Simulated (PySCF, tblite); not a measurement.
# C4H5N2Se radical: geometry, infrared bands and EPR parameters

What infrared bands and EPR parameters should C4H5N2Se radical (`C[Se]CC(=[N])C#N`) show?

Computed with tblite 0.8.0 and PySCF 2.14.0, with density-fitted response routines of our own, on a single molecule in the gas phase. Atoms are numbered from 0 throughout.

## 1. The molecule as given

12 atoms, charge 0, multiplicity 2; geometry from: force field or distance geometry start.

Bonds of the start (Å): C0–Se1 1.94, Se1–C2 1.93, C2–C3 1.51, C3–N4 1.28, C3–C5 1.45, C5–N6 1.16, C0–H7 1.10, C0–H8 1.12, C0–H9 1.11, C2–H10 1.11, C2–H11 1.10.

## 2. Relaxing the molecule with GFN2-xTB

Job settings and geometry (Å):

```
{"job": {"kind": "relax", "xc": "GFN2-xTB", "basis": "xTB"}, "charge": 0, "multiplicity": 2}
C      2.204000    -0.441600     0.210500
Se     0.488100    -0.466400     1.107500
C     -0.717000     0.909900     0.498600
C     -1.426800     0.340200    -0.702500
N     -1.347400     0.881500    -1.860000
C     -2.224200    -0.866200    -0.585500
N     -2.867400    -1.822900    -0.503900
H      2.236200     0.282200    -0.620500
H      2.961800    -0.201800     1.001200
H      2.430400    -1.480000    -0.113800
H     -1.507000     1.000800     1.277400
H     -0.229600     1.863600     0.264900
```

On the command line:

```bash
$ OMP_NUM_THREADS=1 python probes_run.py task.json out
```

This one command runs all jobs of the session in turn.

**Question.** This job is followed by: GFN2-xTB harmonic vibrations, gas phase; UKS B3LYP, def2-TZVP-core on Se, pcH-1 on C H N, non-relativistic, mean-field spin-orbit, GIAO. Predict these results of the whole session: strongest single infrared mode (GFN2-xTB); zero-point energy (GFN2-xTB); g(iso) (B3LYP); ⟨S²⟩; largest a(iso) (averaged by class); potential on the surface of density 0.002 e/bohr³, 1st and 99th percentile.

**Answer**, as computed:

| quantity | value |
| --- | --- |
| strongest single infrared mode (GFN2-xTB) | 2369 cm⁻¹, 211 km/mol |
| zero-point energy (GFN2-xTB) | 49.9 kcal/mol |
| g(iso) (B3LYP) | 2.00285 |
| ⟨S²⟩ | 0.761 (exact 0.75) |
| largest a(iso) (averaged by class) | 13C on C5, 146.7 MHz |
| potential on the surface of density 0.002 e/bohr³, 1st and 99th percentile | -1.46 V and 1.51 V |

Over 121 steps the energy fell by 0.552 eV; of the close pairs, C3–N4 changed most, 1.280 to 1.230 Å. No mode is imaginary among the 30: a minimum at this level. The strongest single mode, at 2369 cm⁻¹, moves mainly C5 and N6. Unscaled tight-binding wavenumbers are off by several per cent, some by more. Its intensities can rank the bands wrongly. N4 carries the largest spin population, 0.92 e. The isotropic g lies 0.5 ppt above the free-electron value. The hyperfine terms hold no scalar relativity, which the heavier nuclei need.

Wall-clock with 12 atoms in the input: PySCF, 2.7 min, on one thread of Arm Neoverse V1. Time covers all that its run computed. The hosts were shared with other jobs.
